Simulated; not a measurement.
# NiGe3: energy against volume

The task, for NiGe3: follow energy and moments against volume.

Method: DFT PBE, scalar-relativistic, plane waves, PAW.

### 1 The structure to begin with

The structure is cubic, space group Fm-3m (No. 225). Conventional cell: a = 6.415 Å, b = 6.415 Å, c = 6.415 Å, α = 90.00°, β = 90.00°, γ = 90.00°. Ge (site symmetry -43m) has 4 Ge at 2.78 Å and 4 Ni at 2.78 Å as nearest neighbours. Ge (site symmetry m-3m) has 8 Ge at 2.78 Å as nearest neighbours. Around Ni (site symmetry m-3m) lie 8 Ge at 2.78 Å.

As a file:

```
CELL_PARAMETERS angstrom
0.00000 3.20751 3.20751
3.20751 0.00000 3.20751
3.20751 3.20751 0.00000
ATOMIC_POSITIONS crystal
Ge 0.25000 0.25000 0.25000
Ge 0.75000 0.75000 0.75000
Ge 0.50000 0.50000 0.50000
Ni 0.00000 0.00000 0.00000
```

This cell was relaxed beforehand with the same method: volume 16.50 Å³/atom, gap on the mesh none (metal).

The structure is invented: a known structure type filled with these elements, not a reported compound.

### 2 V/V0 = 1.06, start: large parallel starting moments

File input.yaml:

```yaml
crystal:
  lattice:
    - [0.0, 3.2704167341, 3.2704167341]
    - [3.2704167341, 0.0, 3.2704167341]
    - [3.2704167341, 3.2704167341, 0.0]
  atoms:
    - { symbol: Ge, position: [0.25, 0.25, 0.25] }
    - { symbol: Ge, position: [0.75, 0.75, 0.75] }
    - { symbol: Ge, position: [0.5, 0.5, 0.5] }
    - { symbol: Ni, position: [0.0, 0.0, 0.0], spin: 2.5 }
basis:
  ecutwfc: 420
kpoints:
  mp_grid: { grid: [12, 12, 12] }
hamiltonian:
  xc: pbe
scf:
  occupations: { method: gaussian, width: 0.1 }
  lower_state_search: "off"
output:
  forces: true
  stress: true
  eigenvalues: true
  populations: true
magnetization:
  spin_polarized: true
```

The run is started by

```
> dft run input.yaml --threads 1 --pin off --max-ram 2560MiB --backend cpu --events-out ev --progress --plain --runs-dir out
```

What it wrote (excerpt; [...] marks lines left out):

```text
Warning: RAYON_NUM_THREADS=1 ignored (pool sized by the plan → 1); use --threads N
[...]
Pseudopotentials: kind: paw
Pseudopotential: Ge, paw, valence charge 14, recommended cutoff 420 eV (normal), Ge.paw
Pseudopotential: Ni, paw, valence charge 18, recommended cutoff 420 eV (normal), Ni.paw
Functional definition: PBE
[...]
Crystal: 4 atoms, lattice volume = 69.958 Å³
Basis set: ecut = 420 eV, 1363 PW (Γ), exchange–correlation on 64×64×64 points (8 copies of the dense FFT grid, shifted against one another)
Bands: 38, of which v1, the nominal top of the filled ones, is band 30 counted from 1 (29 counted from 0)
Symmetry: 48 space group operations
Space group: Fm-3m (ITA 225), of the structure as read, at distance tolerance 4.1e-5 Å
Magnetic group: BNS 225.116 (UNI 1618), of the structure as read, at distance tolerance 4.1e-5 Å
k-points: 72 of 1728
[...]
Starting moments: Σ|m| = 2.5 μB on 1 of 4 sites
[...]
SCF iter   1: F=—  HF=-18724.352929 eV  |F-HF|=—  |Δ(HF+E_count)|=         —  Δρ=1.96e-1 (↑4.11e-2 ↓1.96e-1)  dr2=1.59e1  dr2_m=8.82e0  M=0.220 μB ∫|m|=0.356 μB  β_m=0.30  ethr=3.10e-3  ⟨swp⟩=5.3  Hψ=18202  notcnv=0
[...]
spin=Collinear: Kerker preconditioning applied to the charge; magnetization (m = ρ↑ − ρ↓) channel mixes plain (no charge-response kernel on spin).
[...]
spin-set hold released at iteration 8 (site moments contracting): the magnetisation degrees of freedom join the quasi-Newton model from the next iteration; the mixer history was flushed
[...]
SCF iter  19: F=-18723.459190 eV  HF=-18723.459190 eV  |F-HF|=7.28e-12  |Δ(HF+E_count)|=   1.74e-9  Δρ=1.78e-7 (↑1.78e-7 ↓1.12e-7)  dr2=3.76e-11  dr2_m=5.56e-12  M=0.000 μB ∫|m|=0.000 μB  ethr=5.42e-11  ⟨swp⟩=1.9  Hψ=13554  notcnv=0
WARN: the starting moments were not kept: the SCF closed with an absolute magnetisation of 3.2e-6 μB, where they sum to 2.5 μB in size (1 site). That is at most 0.1 of that sum. Measured as dr2_m measures the in/out step, that magnetisation stands 2.5e-12 eV from none, at or under the [...]
SCF converged after 19 iterations
Magnetization: 0.0000 μB (30.0000 up, 30.0000 down)
Absolute magnetization: 0.0000 μB (∫|ρ↑−ρ↓|, with the PAW one-centre terms)
Spin contamination: 0.0000 ħ² per cell (⟨S²⟩ above its minimum at these occupations)
Per-site moments (μB) at R_I (Å): [(-4.16313685293117e-8, 1.1683088887355892), (-4.163136862083996e-8, 1.168308888735589), (-3.8593737518611594e-7, 1.168308888735589), (1.4457418318438934e-6, 1.168308888735589)]
Free energy (F): -18723.459190 eV
[...]
E sigma→0 (E₀):  -18723.454099 eV
Entropy (-TS):   -0.010182 eV (-2.546 meV/atom)
Fermi energy:    11.702378 eV
[...]
--- Forces (eV/Å), atoms counted from 1 ---
  atom   1  Ge    -0.00000000    -0.00000000     0.00000000
  atom   2  Ge     0.00000000    -0.00000000     0.00000000
  atom   3  Ge     0.00000000     0.00000000    -0.00000000
  atom   4  Ni    -0.00000000     0.00000000    -0.00000000
[...]
--- Stress (GPa, compression-positive) ---
       -4.410196      -0.000000      -0.000000
        0.000000      -4.410196       0.000000
        0.000000       0.000000      -4.410196
  P = ⅓ Tr σ = -4.4102 GPa (-44.102 kbar)
--- Band table (eV; the first three rows and the last of 144) ---
[...]
--- Löwdin populations: 4 sites ---
  site symbol       q [e]    m [muB]
     0     Ge     14.1202     0.0000
     1     Ge     14.1202     0.0000
     2     Ge     14.0218    -0.0000
     3     Ni     17.4896     0.0000
  spilling = 0.004136 (of n_electrons = 60.000000)
```

Wall time 1.8 min (1 thread of AMD EPYC (Zen 3), shared host); peak memory 0.56 GiB.

This run gives -4680.8635 eV/atom at zero smearing, pressure -4.41 GPa and no gap on the mesh. The moments have vanished. The log warns that the starting moments were lost.

### 3 V/V0 = 1.12, start: large parallel starting moments

Edit input.yaml of step 2 so:

```diff
@@ -2,5 +2,5 @@
   lattice:
-    - [0.0, 3.2704167341, 3.2704167341]
-    - [3.2704167341, 0.0, 3.2704167341]
-    - [3.2704167341, 3.2704167341, 0.0]
+    - [0.0, 3.330993732, 3.330993732]
+    - [3.330993732, 0.0, 3.330993732]
+    - [3.330993732, 3.330993732, 0.0]
   atoms:
```

The run is started by

```
> dft run input.yaml --threads 1 --pin off --max-ram 2560MiB --backend cpu --events-out ev --progress --plain --runs-dir out
```

What it wrote (excerpt; [...] marks lines left out):

```text
Warning: RAYON_NUM_THREADS=1 ignored (pool sized by the plan → 1); use --threads N
[...]
[... 4 set-up lines as earlier in the session ...]
[...]
Crystal: 4 atoms, lattice volume = 73.918 Å³
Basis set: ecut = 420 eV, 1459 PW (Γ), exchange–correlation on 64×64×64 points (8 copies of the dense FFT grid, shifted against one another)
Bands: 38, of which v1, the nominal top of the filled ones, is band 30 counted from 1 (29 counted from 0)
[... 1 set-up line as earlier in the session ...]
Space group: Fm-3m (ITA 225), of the structure as read, at distance tolerance 4.2e-5 Å
Magnetic group: BNS 225.116 (UNI 1618), of the structure as read, at distance tolerance 4.2e-5 Å
k-points: 72 of 1728
[...]
Starting moments: Σ|m| = 2.5 μB on 1 of 4 sites
[...]
WARN: the starting moments were not kept: the SCF closed with an absolute magnetisation of 4.8e-6 μB, where they sum to 2.5 μB in size (1 site). That is at most 0.1 of that sum. Measured as dr2_m measures the in/out step, that magnetisation stands 1.8e-12 eV from none, at or under the [...]
Per-site moments (μB) at R_I (Å): [(-5.0788945275078944e-8, 1.189949141600478), (-5.078894522572217e-8, 1.1899491416004777), (-9.429293944156415e-7, 1.189949141600478), (3.9094753517736684e-7, 1.1899491416004777)]
Free energy (F): -18723.308752 eV
[...]
E sigma→0 (E₀):  -18723.304552 eV
Entropy (-TS):   -0.008401 eV (-2.100 meV/atom)
Fermi energy:    10.845442 eV
[...]
--- Forces (eV/Å), atoms counted from 1 ---
  atom   1  Ge    -0.00000000     0.00000000     0.00000000
  atom   2  Ge    -0.00000000    -0.00000000     0.00000000
  atom   3  Ge     0.00000000    -0.00000000     0.00000000
  atom   4  Ni    -0.00000000     0.00000000     0.00000000
[...]
--- Stress (GPa, compression-positive) ---
       -7.590247       0.000000       0.000000
       -0.000000      -7.590247      -0.000000
       -0.000000       0.000000      -7.590247
  P = ⅓ Tr σ = -7.5902 GPa (-75.902 kbar)
--- Band table (eV; the first three rows and the last of 144) ---
[...]
--- Löwdin populations: 4 sites ---
  site symbol       q [e]    m [muB]
     0     Ge     14.1216     0.0000
     1     Ge     14.1216     0.0000
     2     Ge     14.0241    -0.0000
     3     Ni     17.4947     0.0000
  spilling = 0.003966 (of n_electrons = 60.000000)
```

Wall time 1.8 min (1 thread of AMD EPYC (Zen 3), shared host); peak memory 0.56 GiB.

Read-out: -4680.8261 eV/atom at zero smearing, pressure -7.59 GPa and no gap on the mesh. The moments have vanished. The log warns that the starting moments were lost.

### 4 V/V0 = 1.2, start: large parallel starting moments

Edit input.yaml of step 3 so:

```diff
@@ -2,5 +2,5 @@
   lattice:
-    - [0.0, 3.330993732, 3.330993732]
-    - [3.330993732, 0.0, 3.330993732]
-    - [3.330993732, 3.330993732, 0.0]
+    - [0.0, 3.4084863302, 3.4084863302]
+    - [3.4084863302, 0.0, 3.4084863302]
+    - [3.4084863302, 3.4084863302, 0.0]
   atoms:
```

The run is started by

```
> dft run input.yaml --threads 1 --pin off --max-ram 2560MiB --backend cpu --events-out ev --progress --plain --runs-dir out
```

What it wrote (excerpt; [...] marks lines left out):

```text
Warning: RAYON_NUM_THREADS=1 ignored (pool sized by the plan → 1); use --threads N
[...]
[... 4 set-up lines as earlier in the session ...]
[...]
Crystal: 4 atoms, lattice volume = 79.198 Å³
Basis set: ecut = 420 eV, 1471 PW (Γ), exchange–correlation on 72×72×72 points (8 copies of the dense FFT grid, shifted against one another)
Bands: 38, of which v1, the nominal top of the filled ones, is band 30 counted from 1 (29 counted from 0)
[... 1 set-up line as earlier in the session ...]
Space group: Fm-3m (ITA 225), of the structure as read, at distance tolerance 4.3e-5 Å
Magnetic group: BNS 225.116 (UNI 1618), of the structure as read, at distance tolerance 4.3e-5 Å
k-points: 72 of 1728
[...]
Starting moments: Σ|m| = 2.5 μB on 1 of 4 sites
[...]
WARN: the starting moments were not kept: the SCF closed with an absolute magnetisation of 7.8e-6 μB, where they sum to 2.5 μB in size (1 site). That is at most 0.1 of that sum. Measured as dr2_m measures the in/out step, that magnetisation stands 1.3e-11 eV from none, at or under the [...]
Per-site moments (μB) at R_I (Å): [(4.860089770325404e-7, 1.2176322470421428), (4.8600897705136e-7, 1.2176322470421426), (-1.3213727029630024e-6, 1.2176322470421426), (-1.0665988410664927e-6, 1.2176322470421428)]
Free energy (F): -18723.007308 eV
[...]
E sigma→0 (E₀):  -18723.004110 eV
Entropy (-TS):   -0.006398 eV (-1.599 meV/atom)
Fermi energy:    9.830695 eV
[...]
--- Forces (eV/Å), atoms counted from 1 ---
  atom   1  Ge     0.00000000     0.00000000     0.00000000
  atom   2  Ge     0.00000000    -0.00000000    -0.00000000
  atom   3  Ge     0.00000000     0.00000000     0.00000000
  atom   4  Ni    -0.00000000     0.00000000     0.00000000
[...]
--- Stress (GPa, compression-positive) ---
      -10.489810       0.000000      -0.000000
       -0.000000     -10.489810       0.000000
       -0.000000       0.000000     -10.489810
  P = ⅓ Tr σ = -10.4898 GPa (-104.898 kbar)
--- Band table (eV; the first three rows and the last of 144) ---
[...]
--- Löwdin populations: 4 sites ---
  site symbol       q [e]    m [muB]
     0     Ge     14.1223     0.0000
     1     Ge     14.1223     0.0000
     2     Ge     14.0282    -0.0000
     3     Ni     17.5013    -0.0000
  spilling = 0.003764 (of n_electrons = 60.000000)
```

It took 2.4 min on 1 thread of AMD EPYC (Zen 3), shared host; peak memory 0.59 GiB.

This run gives -4680.7510 eV/atom at zero smearing, pressure -10.49 GPa and no gap on the mesh. The moments have vanished. The log warns that the starting moments were lost.

### 5 V/V0 = 1.3, start: large parallel starting moments

Edit input.yaml of step 4 so:

```diff
@@ -2,5 +2,5 @@
   lattice:
-    - [0.0, 3.4084863302, 3.4084863302]
-    - [3.4084863302, 0.0, 3.4084863302]
-    - [3.4084863302, 3.4084863302, 0.0]
+    - [0.0, 3.5006518845, 3.5006518845]
+    - [3.5006518845, 0.0, 3.5006518845]
+    - [3.5006518845, 3.5006518845, 0.0]
   atoms:
```

The run is started by

```
> dft run input.yaml --threads 1 --pin off --max-ram 2560MiB --backend cpu --events-out ev --progress --plain --runs-dir out
```

What it wrote (excerpt; [...] marks lines left out):

```text
Warning: RAYON_NUM_THREADS=1 ignored (pool sized by the plan → 1); use --threads N
[...]
[... 4 set-up lines as earlier in the session ...]
[...]
Crystal: 4 atoms, lattice volume = 85.798 Å³
Basis set: ecut = 420 eV, 1687 PW (Γ), exchange–correlation on 72×72×72 points (8 copies of the dense FFT grid, shifted against one another)
Bands: 38, of which v1, the nominal top of the filled ones, is band 30 counted from 1 (29 counted from 0)
[... 1 set-up line as earlier in the session ...]
Space group: Fm-3m (ITA 225), of the structure as read, at distance tolerance 4.4e-5 Å
Magnetic group: BNS 225.116 (UNI 1618), of the structure as read, at distance tolerance 4.4e-5 Å
k-points: 72 of 1728
[...]
Starting moments: Σ|m| = 2.5 μB on 1 of 4 sites
[...]
WARN: the starting moments were not kept: the SCF closed with an absolute magnetisation of 1.0e-5 μB, where they sum to 2.5 μB in size (1 site). That is at most 0.1 of that sum. Measured as dr2_m measures the in/out step, that magnetisation stands 5.1e-11 eV from none, at or under the [...]
Per-site moments (μB) at R_I (Å): [(8.921652693276128e-7, 1.2505570529854333), (8.921652694001369e-7, 1.2505570529854333), (-8.38919657128823e-7, 1.2505570529854333), (-2.5226629476501854e-6, 1.2505570529854333)]
Free energy (F): -18722.526274 eV
[...]
E sigma→0 (E₀):  -18722.523157 eV
Entropy (-TS):   -0.006234 eV (-1.558 meV/atom)
Fermi energy:    8.734759 eV
[...]
--- Forces (eV/Å), atoms counted from 1 ---
  atom   1  Ge    -0.00000000    -0.00000000    -0.00000000
  atom   2  Ge    -0.00000000     0.00000000    -0.00000000
  atom   3  Ge     0.00000000     0.00000000     0.00000000
  atom   4  Ni    -0.00000000     0.00000000    -0.00000000
[...]
--- Stress (GPa, compression-positive) ---
      -12.642365      -0.000000      -0.000000
       -0.000000     -12.642365       0.000000
        0.000000       0.000000     -12.642365
  P = ⅓ Tr σ = -12.6424 GPa (-126.424 kbar)
--- Band table (eV; the first three rows and the last of 144) ---
[...]
--- Löwdin populations: 4 sites ---
  site symbol       q [e]    m [muB]
     0     Ge     14.1220     0.0000
     1     Ge     14.1220     0.0000
     2     Ge     14.0344    -0.0000
     3     Ni     17.5097    -0.0000
  spilling = 0.003531 (of n_electrons = 60.000000)
```

It took 2.6 min on 1 thread of AMD EPYC (Zen 3), shared host; peak memory 0.61 GiB.

This run gives -4680.6308 eV/atom at zero smearing, pressure -12.64 GPa and no gap on the mesh. The moments have vanished. The log warns that the starting moments were lost.

### 6 The sweep of the volume side by side

The cell is scaled evenly at fixed fractional positions; V0 is the volume of the base cell. Start: large parallel starting moments.

```
V/V0  energy above the lowest (meV/atom)  pressure (GPa)
1.06                                0.00            -4.4
1.12                                37.4            -7.6
1.20                                 112           -10.5
1.30                                 233           -12.6
```

### 7 Results

```
                                             quantity        value
lowest point, start “large parallel starting moments”  V/V0 = 1.06
```

In words: For the start “large parallel starting moments” the lowest point lies at V/V0 = 1.06, the smallest volume tried; all points are expanded cells, and the minimum lies below them. From this start no run keeps a moment; that shows where this start leads, and other orders were not tried at these volumes.
